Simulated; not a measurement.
# MgTi: candidate structures, part 2 of 4

Which of 2 starting structures gives the lowest energy for MgTi? Each is relaxed alike.

DFT PBE, scalar-relativistic, plane waves, PAW. The steps go on from the part before.

**3. Rough relaxation on the coarse mesh (candidate A)**


File input.yaml:

```yaml
crystal:
  lattice:
    - [6.0301978578, 0.0, 0.0]
    - [0.0, 3.6376079473, 0.0]
    - [0.0, 0.0, 6.7822529518]
  atoms:
    - { symbol: Mg, position: [0.995, 0.75, 0.2] }
    - { symbol: Mg, position: [0.005, 0.25, 0.8] }
    - { symbol: Mg, position: [0.505, 0.25, 0.7] }
    - { symbol: Mg, position: [0.495, 0.75, 0.3] }
    - { symbol: Ti, position: [0.81, 0.75, 0.57] }
    - { symbol: Ti, position: [0.19, 0.25, 0.43] }
    - { symbol: Ti, position: [0.69, 0.25, 0.07] }
    - { symbol: Ti, position: [0.31, 0.75, 0.93] }
basis:
  ecutwfc: 420
kpoints:
  mp_grid: { grid: [4, 6, 4] }
hamiltonian:
  xc: pbe
scf:
  occupations: { method: gaussian, width: 0.1 }
  lower_state_search: "off"
output:
  forces: true
  stress: true
  eigenvalues: true
relax:
  adjacent_minimum: "off"
  f_tol: 0.04
  max_steps: 70
  cell: { stress_tol: 0.4 }
```

Run with:

```sh
> dft run input.yaml --threads 1 --pin off --max-ram 2560MiB --backend cpu --events-out ev --progress --plain --runs-dir out
```

The program printed:

```text
Warning: RAYON_NUM_THREADS=1 ignored (pool sized by the plan → 1); use --threads N
Engine: dft, x86_64-unknown-linux-gnu
Pseudopotentials: kind: paw
Pseudopotential: Mg, paw, valence charge 10, recommended cutoff 420 eV (normal), Mg.paw
Pseudopotential: Ti, paw, valence charge 12, recommended cutoff 420 eV (normal), Ti.paw
Functional definition: PBE
  parameter kappa = 0.804
  parameter beta = 0.06672455060314922
  exchange = pbe_x(kappa = kappa, mu = beta*pi^2/3)
  correlation = pbe_c(beta = beta)
Crystal: 8 atoms, lattice volume = 148.772 Å³
Basis set: ecut = 420 eV, 2903 PW (Γ), exchange–correlation on 90×50×96 points (8 copies of the dense FFT grid, shifted against one another)
Bands: 53, of which v1, the nominal top of the filled ones, is band 44 counted from 1 (43 counted from 0)
Symmetry: 8 space group operations
Space group: Pnma (ITA 62), of the structure as read, at distance tolerance 5.3e-5 Å
k-points: 36 of 96
Non-local potential: Mg, projectors of the file, l = 0: 3, l = 1: 2, l = 2: 1
Non-local potential: Ti, projectors of the file, l = 0: 3, l = 1: 2, l = 2: 3, l = 3: 1
PAW form: soft (Blöchl's): semilocal exchange-correlation on the pseudo side does not see the compensation charge
PAW one-centre angular grid: Mg, 110 points (default); XC on 64 Gauss nodes
PAW one-centre angular grid: Ti, 590 points (default); XC on 64 Gauss nodes
Initial density: superposition of atomic densities (neutral atoms: chi_scale 0, normalization atom), corrected by the library's trained network
Initial wavefunctions: pseudopotential atomic-orbital guess
Functional: x = pbe(κ = 0.804, μ = 0.2195149727645171), c = pbe(β = 0.06672455060314922)
SCF iter   1: F=—  HF=-17687.655221 eV  |F-HF|=—  |Δ(HF+E_count)|=         —  Δρ=3.49e-3  dr2=1.59e-2  ethr=1.77e-3  ⟨swp⟩=5.8  Hψ=7343  notcnv=0
preconditioner: auto → Kerker (q_TF=auto, 2.500 Å⁻¹)  [metal: Δε(μ)=0.017 eV  Ē_g=2.686 eV  σ=0.100 eV  W_gap=0.10  n_scr=38 (ndim 8)  ℏωp=14.9 eV  f_vac=0.000  D(μ)=10.61/eV (n_scr^D=112)]
SCF iter   2: F=—  HF=-17687.655342 eV  |F-HF|=—  |Δ(HF+E_count)|=   1.21e-4  Δρ=1.78e-3  dr2=4.69e-3  ethr=1.81e-5  ⟨swp⟩=2.1  Hψ=2412  notcnv=0
SCF iter   3: F=—  HF=-17687.654975 eV  |F-HF|=—  |Δ(HF+E_count)|=   3.67e-4  Δρ=6.62e-4  dr2=1.06e-3  ethr=5.33e-6  ⟨swp⟩=1.4  Hψ=1860  notcnv=0
SCF iter   4: F=—  HF=-17687.654761 eV  |F-HF|=—  |Δ(HF+E_count)|=   2.13e-4  Δρ=1.95e-4  dr2=6.88e-5  ethr=1.20e-6  ⟨swp⟩=2.0  Hψ=2277  notcnv=0
SCF iter   5: F=—  HF=-17687.654788 eV  |F-HF|=—  |Δ(HF+E_count)|=   2.69e-5  Δρ=6.77e-5  dr2=7.05e-6  ethr=7.82e-8  ⟨swp⟩=2.0  Hψ=2701  notcnv=0
SCF iter   6: F=—  HF=-17687.654787 eV  |F-HF|=—  |Δ(HF+E_count)|=   9.00e-7  Δρ=1.32e-5  dr2=3.28e-7  ethr=8.02e-9  ⟨swp⟩=2.0  Hψ=2485  notcnv=0
SCF iter   7: F=-17687.654787 eV  HF=-17687.654787 eV  |F-HF|=1.32e-8  |Δ(HF+E_count)|=   2.64e-8  Δρ=3.87e-6  dr2=2.40e-8  ethr=1.14e-10  ⟨swp⟩=9.6  Hψ=7577  notcnv=0
SCF 1 converged in 7 iterations: F = -17687.654787 eV  dr2 = 2.40e-8
relax step   1: F+E_penalty+E_count = -17687.65478724 eV  Δ(F+E_penalty+E_count) = +0.000e0 eV  max|allowed force component| = 8.378e-1 eV/Å  Δτ_max = 0.0000 Å  P = +8.062 GPa  Ω = 148.772 Å³  (7 SCF iters, dr2 threshold 1.00e-7 eV, accepted)
Crystal: 8 atoms, lattice volume = 158.625 Å³
Basis set: ecut = 420 eV, 3067 PW (Γ), exchange–correlation on 90×50×96 points (8 copies of the dense FFT grid, shifted against one another)
Initial density: handed on by an earlier stage of this run
Initial wavefunctions: those handed on with the density
iter 1 solved again at ethr=2.12e-4 eV; its pass at ethr=3.10e-3 eV (dr2=1.87e-1 eV) is discarded
SCF iter   1: F=—  HF=-17688.893604 eV  |F-HF|=—  |Δ(HF+E_count)|=         —  Δρ=9.68e-3  dr2=1.87e-1  ethr=2.12e-4  ⟨swp⟩=1.8  Hψ=9644  notcnv=0
preconditioner: auto → Kerker (q_TF=auto, 2.473 Å⁻¹)  [metal: Δε(μ)=0.004 eV  Ē_g=2.603 eV  σ=0.100 eV  W_gap=0.02  n_scr=38 (ndim 8)  ℏωp=14.4 eV  f_vac=0.000  D(μ)=12.00/eV (n_scr^D=130)]
SCF iter   2: F=—  HF=-17688.863865 eV  |F-HF|=—  |Δ(HF+E_count)|=   2.97e-2  Δρ=4.53e-3  dr2=5.14e-2  ethr=2.12e-4  ⟨swp⟩=2.0  Hψ=2310  notcnv=0
SCF iter   3: F=—  HF=-17688.854955 eV  |F-HF|=—  |Δ(HF+E_count)|=   8.91e-3  Δρ=1.21e-3  dr2=5.11e-3  ethr=5.85e-5  ⟨swp⟩=2.0  Hψ=2305  notcnv=0
SCF iter   4: F=—  HF=-17688.853945 eV  |F-HF|=—  |Δ(HF+E_count)|=   1.01e-3  Δρ=2.76e-4  dr2=1.19e-4  ethr=5.80e-6  ⟨swp⟩=2.0  Hψ=2458  notcnv=0
SCF iter   5: F=—  HF=-17688.853993 eV  |F-HF|=—  |Δ(HF+E_count)|=   4.82e-5  Δρ=9.75e-5  dr2=1.58e-5  ethr=1.35e-7  ⟨swp⟩=2.2  Hψ=2908  notcnv=0
SCF iter   6: F=—  HF=-17688.853992 eV  |F-HF|=—  |Δ(HF+E_count)|=   1.30e-6  Δρ=2.38e-5  dr2=1.09e-6  ethr=1.79e-8  ⟨swp⟩=2.2  Hψ=2656  notcnv=0
SCF iter   7: F=-17688.853992 eV  HF=-17688.853992 eV  |F-HF|=3.89e-8  |Δ(HF+E_count)|=   1.24e-7  Δρ=6.56e-6  dr2=7.50e-8  ethr=9.09e-10  ⟨swp⟩=7.7  Hψ=7897  notcnv=0
SCF 2 converged in 7 iterations: F = -17688.853992 eV  dr2 = 7.50e-8
relax step   2: F+E_penalty+E_count = -17688.85399182 eV  Δ(F+E_penalty+E_count) = -1.199e0 eV  max|allowed force component| = 6.103e-1 eV/Å  Δτ_max = 0.1130 Å  P = +2.671 GPa  Ω = 158.625 Å³  energy of the carried Pulay correction = -4.833e-4 eV  (7 SCF iters, dr2 threshold 8.00e-7 eV, accepted)
Crystal: 8 atoms, lattice volume = 160.755 Å³
Basis set: ecut = 420 eV, 3131 PW (Γ), exchange–correlation on 90×50×96 points (8 copies of the dense FFT grid, shifted against one another)
iter 1 solved again at ethr=8.52e-4 eV; its pass at ethr=3.10e-3 eV (dr2=7.50e-1 eV) is discarded
SCF iter   1: F=—  HF=-17689.996529 eV  |F-HF|=—  |Δ(HF+E_count)|=         —  Δρ=1.75e-2  dr2=7.42e-1  ethr=8.52e-4  ⟨swp⟩=1.0  Hψ=10466  notcnv=0
preconditioner: auto → Kerker (q_TF=auto, 2.468 Å⁻¹)  [metal: Δε(μ)=0.008 eV  Ē_g=2.669 eV  σ=0.100 eV  W_gap=0.04  n_scr=38 (ndim 8)  ℏωp=14.3 eV  f_vac=0.000  D(μ)=8.81/eV (n_scr^D=78)]
SCF iter   2: F=—  HF=-17689.889391 eV  |F-HF|=—  |Δ(HF+E_count)|=   1.07e-1  Δρ=7.87e-3  dr2=1.89e-1  ethr=8.43e-4  ⟨swp⟩=2.2  Hψ=2270  notcnv=0
SCF iter   3: F=—  HF=-17689.858314 eV  |F-HF|=—  |Δ(HF+E_count)|=   3.11e-2  Δρ=2.02e-3  dr2=1.16e-2  ethr=2.15e-4  ⟨swp⟩=2.0  Hψ=2270  notcnv=0
SCF iter   4: F=—  HF=-17689.856083 eV  |F-HF|=—  |Δ(HF+E_count)|=   2.23e-3  Δρ=4.76e-4  dr2=3.58e-4  ethr=1.32e-5  ⟨swp⟩=2.0  Hψ=2730  notcnv=0
SCF iter   5: F=—  HF=-17689.855883 eV  |F-HF|=—  |Δ(HF+E_count)|=   2.00e-4  Δρ=1.12e-4  dr2=2.65e-5  ethr=4.06e-7  ⟨swp⟩=2.3  Hψ=2874  notcnv=0  defer=1
SCF iter   6: F=—  HF=-17689.855879 eV  |F-HF|=—  |Δ(HF+E_count)|=   4.30e-6  Δρ=3.67e-5  dr2=1.78e-6  ethr=3.01e-8  ⟨swp⟩=2.0  Hψ=3223  notcnv=0  defer=1
SCF iter   7: F=-17689.855878 eV  HF=-17689.855878 eV  |F-HF|=3.24e-8  |Δ(HF+E_count)|=   6.25e-7  Δρ=8.54e-6  dr2=1.27e-7  ethr=9.09e-10  ⟨swp⟩=9.8  Hψ=9659  notcnv=0
SCF 3 converged in 7 iterations: F = -17689.855878 eV  dr2 = 1.27e-7
relax step   3: F+E_penalty+E_count = -17689.85587792 eV  Δ(F+E_penalty+E_count) = -1.002e0 eV  max|allowed force component| = 4.169e-1 eV/Å  Δτ_max = 0.1677 Å  P = +2.178 GPa  Ω = 160.755 Å³  energy of the carried Pulay correction = -5.837e-4 eV  (7 SCF iters, dr2 threshold 8.00e-7 eV, accepted)
[... 11 lines left out ...]
relax step   4: F+E_penalty+E_count = -17690.57299446 eV  Δ(F+E_penalty+E_count) = -7.171e-1 eV  max|allowed force component| = 3.090e-1 eV/Å  Δτ_max = 0.0562 Å  P = +0.852 GPa  Ω = 161.945 Å³  energy of the carried Pulay correction = -6.392e-4 eV  (6 SCF iters, dr2 threshold 8.00e-7 eV, accepted)
[... 11 lines left out ...]
relax step   5: F+E_penalty+E_count = -17691.16027242 eV  Δ(F+E_penalty+E_count) = -5.873e-1 eV  max|allowed force component| = 3.406e-1 eV/Å  Δτ_max = 0.0693 Å  P = +0.363 GPa  Ω = 160.779 Å³  energy of the carried Pulay correction = -5.848e-4 eV  (6 SCF iters, dr2 threshold 8.00e-7 eV, accepted)
[... 11 lines left out ...]
relax step   6: F+E_penalty+E_count = -17691.42304766 eV  Δ(F+E_penalty+E_count) = -2.628e-1 eV  max|allowed force component| = 5.410e-2 eV/Å  Δτ_max = 0.0810 Å  P = +0.629 GPa  Ω = 159.034 Å³  energy of the carried Pulay correction = -5.027e-4 eV  (6 SCF iters, dr2 threshold 8.00e-7 eV, accepted)
[... 12 lines left out ...]
relax step   7: F+E_penalty+E_count = -17691.42874526 eV  Δ(F+E_penalty+E_count) = -5.698e-3 eV  max|allowed force component| = 1.163e-2 eV/Å  Δτ_max = 0.0140 Å  P = -0.266 GPa  Ω = 160.935 Å³  energy of the carried Pulay correction = -5.921e-4 eV  (6 SCF iters, dr2 threshold 8.00e-7 eV, accepted)
[... 11 lines left out ...]
relax step   8: F+E_penalty+E_count = -17691.51525965 eV  Δ(F+E_penalty+E_count) = -8.651e-2 eV  max|allowed force component| = 1.120e-2 eV/Å  Δτ_max = 0.0000 Å  P = +0.712 GPa  Ω = 160.935 Å³  stress off target by 1.24e0 GPa  SCF on the basis re-selected at this cell (its energy is not comparable with the rows above)  (6 SCF iters)
[... 13 lines left out ...]
relax step   9: F+E_penalty+E_count = -17691.52571036 eV  Δ(F+E_penalty+E_count) = -1.045e-2 eV  max|allowed force component| = 9.139e-3 eV/Å  Δτ_max = 0.0047 Å  P = +0.158 GPa  Ω = 162.480 Å³  energy of the carried Pulay correction = -8.031e-5 eV  (6 SCF iters, dr2 threshold 8.00e-7 eV, accepted)
iter 1 solved again at ethr=2.46e-7 eV; its pass at ethr=3.10e-3 eV (dr2=2.17e-4 eV) is discarded
SCF iter   1: F=—  HF=-17691.525738 eV  |F-HF|=—  |Δ(HF+E_count)|=         —  Δρ=8.52e-5  dr2=2.61e-7  ethr=2.46e-7  ⟨swp⟩=3.5  Hψ=12122  notcnv=0
preconditioner: auto → Kerker (q_TF=auto, 2.463 Å⁻¹)  [metal: Δε(μ)=0.017 eV  Ē_g=2.848 eV  σ=0.100 eV  W_gap=0.09  n_scr=36 (ndim 8)  ℏωp=14.3 eV  f_vac=0.000  D(μ)=7.84/eV (n_scr^D=78)]
SCF iter   2: F=—  HF=-17691.525764 eV  |F-HF|=—  |Δ(HF+E_count)|=   2.66e-5  Δρ=4.32e-5  dr2=6.66e-8  ethr=2.97e-10  ⟨swp⟩=2.9  Hψ=3982  notcnv=0
iter 3 did not close the SCF: its close was put off for the readings that it lacked (scf_convergence_deferred on its scf_iter line)
SCF iter   3: F=-17691.525775 eV  HF=-17691.525775 eV  |F-HF|=1.36e-8  |Δ(HF+E_count)|=   1.08e-5  Δρ=1.77e-6  dr2=7.80e-10  ethr=7.56e-11  ⟨swp⟩=2.0  Hψ=2223  notcnv=0
iter 4 did not close the SCF: its close was put off for the readings that it lacked (scf_convergence_deferred on its scf_iter line)
SCF iter   4: F=-17691.525775 eV  HF=-17691.525775 eV  |F-HF|=3.64e-11  |Δ(HF+E_count)|=   1.38e-8  Δρ=2.99e-7  dr2=1.05e-10  ethr=1.00e-12  ⟨swp⟩=2.0  Hψ=3140  notcnv=0
iter 5 did not close the SCF: its close was put off for the readings that it lacked (scf_convergence_deferred on its scf_iter line)
SCF iter   5: F=-17691.525775 eV  HF=-17691.525775 eV  |F-HF|=7.28e-12  |Δ(HF+E_count)|=  5.82e-11  Δρ=1.05e-7  dr2=2.25e-11  ethr=1.00e-12  ⟨swp⟩=1.0  Hψ=1908  notcnv=0
iter 6 did not close the SCF: its close was put off for the readings that it lacked (scf_convergence_deferred on its scf_iter line)
SCF iter   6: F=-17691.525775 eV  HF=-17691.525775 eV  |F-HF|=0.00e0  |Δ(HF+E_count)|=    0.00e0  Δρ=2.20e-8  dr2=1.28e-12  ethr=1.00e-12  ⟨swp⟩=1.0  Hψ=1908  notcnv=0
SCF iter   7: F=-17691.525775 eV  HF=-17691.525775 eV  |F-HF|=0.00e0  |Δ(HF+E_count)|=  3.64e-12  Δρ=5.41e-9  dr2=5.85e-14  ethr=1.00e-12  ⟨swp⟩=1.9  Hψ=4163  notcnv=0
SCF 10 converged in 7 iterations: F = -17691.525775 eV  dr2 = 5.85e-14
relax step  10: F+E_penalty+E_count = -17691.52577524 eV  Δ(F+E_penalty+E_count) = -6.488e-5 eV  max|allowed force component| = 9.157e-3 eV/Å  Δτ_max = 0.0000 Å  P = +0.156 GPa  Ω = 162.480 Å³  stress off target by 3.15e-1 GPa  SCF on the basis re-selected at this cell (its energy is not comparable with the rows above)  (7 SCF iters)
basis re-selected at this cell: Δ(F+E_penalty+E_count) = -6.488e-5 eV, ΔP = -0.002 GPa vs the last step (what re-selecting the basis moved, of the pressure what is left beyond the Pulay correction that the steps carried, after the strain that the cell walked since its last selection, with what the two solves' SCF thresholds leave and, on support functions, any second-order correction that the steps lacked; it is no measure of the basis error at this ecutwfc). This SCF's stress stands 3.15e-1 GPa from its target on what of the cell is left free (relax.cell.stress_tol is 4.00e-1 GPa) and its largest allowed force component is 9.16e-3 eV/Å (relax.f_tol is 4.00e-2 eV/Å): within both
SCF converged after 7 iterations
Free energy (F): -17691.525775 eV
Harris-Foulkes:  -17691.525775 eV  (|F-HF|=0.00e0)
Internal energy: -17691.486559 eV  (E = F + TS)
E sigma→0 (E₀):  -17691.506167 eV
Entropy (-TS):   -0.039216 eV (-4.902 meV/atom)
Fermi energy:    8.543619 eV
--- Per-component energies (eV) ---
  E_band       = -2138.959972
  E_kinetic    = 1388.121031
  E_local      = -10248.928884  (includes V_loc(G=0)·N_el)
  E_nonlocal   = 420.122182
  E_hartree    = 3865.014965
  E_xc         = -502.309978
  E_vxc        = -632.687725  (∫ρ·V_xc dr)
  E_paw        = -5360.477861  (= ΣΔE_a)
  E_vpaw       = -795.616969  (= ΣTr[D̂ρ^β])
  E_aug_tail   = 0.000460  (compensation charges beyond the density's cutoff)
  E_ewald      = -7253.028474
  E_smearing   = -0.039216  (= −TS)
  E_closure    = -0.000000  (closes the sum)
  Σ components = -17691.525775   (vs F -17691.525775, Δ=0.00e0)
--- Forces (eV/Å), atoms counted from 1 ---
  atom   1  Mg    -0.00606371    -0.00000000    -0.00133885
  atom   2  Mg     0.00606371     0.00000000     0.00133885
  atom   3  Mg     0.00606371     0.00000000    -0.00133885
  atom   4  Mg    -0.00606371    -0.00000000     0.00133885
  atom   5  Ti     0.00915692     0.00000000     0.00173788
  atom   6  Ti    -0.00915692     0.00000000    -0.00173788
  atom   7  Ti    -0.00915692     0.00000000     0.00173788
  atom   8  Ti     0.00915692     0.00000000    -0.00173788
  max |Σ_I F_I| component: 6.94e-18 eV/Å
--- Stress (GPa, compression-positive) ---
        0.261761      -0.000000       0.000000
       -0.000000      -0.108060      -0.000000
        0.000000      -0.000000       0.315278
  P = ⅓ Tr σ = 0.1563 GPa (1.563 kbar)
--- Band table (eV; the first three rows and the last of 36) ---
  k-point 0: bands = ["-66.6600", "-66.6599", "-66.6592", "-66.6591", "-48.1070", "-48.1068", "-48.0046", "-48.0043", "-33.4284", "-33.4268", "-33.4263", "-33.4246", "-33.4098", "-33.4096", "-33.4078", "-33.4076", "-33.3883", "-33.3879", "-33.3798", "-33.3792", "-24.5490", "-24.5481", "-24.4877", "-24.4812", "-24.3993", "-24.3946", "-24.1341", "-24.1338", "-24.0662", "-24.0657", "-23.9828", "-23.9825", "2.2431", "4.2505", "4.7267", "5.4223", "5.4547", "6.0212", "7.0893", "7.2258", "7.2312", "7.7988", "7.9224", "8.0954", "8.8337", "9.0492", "9.5339", "9.9099", "9.9226", "9.9310", "10.0807", "10.2014", "10.2526"]
  k-point 1: bands = ["-66.6600", "-66.6599", "-66.6592", "-66.6591", "-48.1070", "-48.1068", "-48.0045", "-48.0044", "-33.4283", "-33.4273", "-33.4258", "-33.4247", "-33.4097", "-33.4096", "-33.4078", "-33.4077", "-33.3883", "-33.3880", "-33.3796", "-33.3792", "-24.5489", "-24.5483", "-24.4867", "-24.4821", "-24.3986", "-24.3953", "-24.1341", "-24.1339", "-24.0661", "-24.0657", "-23.9828", "-23.9826", "2.4030", "3.5941", "5.0080", "5.5900", "5.7625", "6.0015", "6.5759", "7.3567", "7.5366", "7.6754", "7.9341", "8.0799", "8.9363", "9.2384", "9.4207", "9.9116", "9.9205", "9.9861", "10.0900", "10.1370", "10.3085"]
  k-point 2: bands = ["-66.6599", "-66.6599", "-66.6591", "-66.6591", "-48.1069", "-48.1069", "-48.0044", "-48.0044", "-33.4279", "-33.4279", "-33.4252", "-33.4252", "-33.4097", "-33.4097", "-33.4077", "-33.4077", "-33.3883", "-33.3883", "-33.3793", "-33.3793", "-24.5486", "-24.5486", "-24.4844", "-24.4844", "-24.3970", "-24.3970", "-24.1340", "-24.1340", "-24.0659", "-24.0659", "-23.9827", "-23.9827", "2.8702", "2.8702", "5.3406", "5.3406", "5.9738", "5.9738", "6.9351", "6.9351", "7.6560", "7.6560", "8.0020", "8.0020", "9.1967", "9.1967", "9.7027", "9.7027", "9.9159", "9.9159", "10.1714", "10.1714", "10.3675"]
  k-point 35: bands = ["-66.6557", "-66.6557", "-66.6557", "-66.6557", "-48.0141", "-48.0141", "-48.0141", "-48.0141", "-33.4572", "-33.4572", "-33.4572", "-33.4572", "-33.4215", "-33.4215", "-33.4215", "-33.4215", "-33.3790", "-33.3790", "-33.3790", "-33.3790", "-24.5396", "-24.5396", "-24.5396", "-24.5396", "-24.4014", "-24.4014", "-24.4014", "-24.4014", "-24.1443", "-24.1443", "-24.1443", "-24.1443", "6.6026", "6.6026", "6.6026", "6.6026", "7.6868", "7.6868", "7.6868", "7.6868", "8.0370", "8.0370", "8.0370", "8.0370", "9.3925", "9.3925", "9.3925", "9.3925", "10.0297", "10.0297", "10.0297", "10.0297", "10.1502"]
--- Relaxed structure (8 steps of the walk, 8 accepted, 2 SCFs on fresh bases) ---
  F+E_penalty+E_count = -17691.52577524 eV   max|allowed force component| = 9.157e-3 eV/Å   (the final SCF, on the basis selected at the relaxed cell)
  cell:  # Å, volume = 162.4805 Å³
    - [7.095767596749024, 0.0, 0.0]
    - [0.0, 2.8992228773674245, 0.0]
    - [0.0, 0.0, 7.898054957624048]
  atoms:
    - { symbol: Mg, position: [0.9936173802805216, 0.7500000000000001, 0.1828397784304539] }
    - { symbol: Mg, position: [0.006382619719478406, 0.24999999999999997, 0.817160221569546] }
    - { symbol: Mg, position: [0.5063826197194785, 0.24999999999999997, 0.6828397784304538] }
    - { symbol: Mg, position: [0.4936173802805216, 0.7500000000000001, 0.31716022156954604] }
    - { symbol: Ti, position: [0.8428518933894935, 0.7500000000000001, 0.5161925642434644] }
    - { symbol: Ti, position: [0.15714810661050652, 0.24999999999999997, 0.4838074357565354] }
    - { symbol: Ti, position: [0.6571481066105065, 0.24999999999999997, 0.016192564243464446] }
    - { symbol: Ti, position: [0.3428518933894935, 0.7500000000000001, 0.9838074357565355] }
```

Wall time 3.9 min (1 thread of Intel Xeon Platinum 8259CL at 2.50GHz (Skylake/Cascade Lake), shared host); peak memory 0.61 GiB.

Step by step:

| step | energy from step 1 (eV/cell) | largest force component (eV/Å) | pressure (GPa) | volume (Å³) |
| --- | --- | --- | --- | --- |
| 1 | 0.0000 | 0.8378 | 8.06 | 148.77 |
| 2 | -1.1992 | 0.6103 | 2.67 | 158.63 |
| 3 | -2.2011 | 0.4169 | 2.18 | 160.76 |
| 4 | -2.9182 | 0.3090 | 0.85 | 161.94 |
| 5 | -3.5055 | 0.3406 | 0.36 | 160.78 |
| 6 | -3.7683 | 0.0541 | 0.63 | 159.03 |
| 7 | -3.7740 | 0.0116 | -0.27 | 160.94 |
| 8 | -3.8605 | 0.0112 | 0.71 | 160.94 |
| 9 | -3.8709 | 0.0091 | 0.16 | 162.48 |
| 10 | -3.8710 | 0.0092 | 0.16 | 162.48 |

Step 1 is the start. Steps 8, 10 each repeat the geometry before them on a plane-wave basis chosen anew, so the energy can jump there without any move.

|  | before | after | change |
| --- | --- | --- | --- |
| a (Å) | 6.030 | 7.096 | +17.7 % |
| b (Å) | 3.638 | 2.899 | -20.3 % |
| c (Å) | 6.782 | 7.898 | +16.5 % |
| volume (Å³/atom) | 18.60 | 20.31 | +9.2 % |
| shortest distance (Å) | 2.638 | 2.672 | +1.3 % |
| space group (0.01 Å) | Pnma | Pnma | same |

The run keeps the 8 symmetry operations of the start, so it could not have lowered the symmetry.

[end of part 2 of 4]
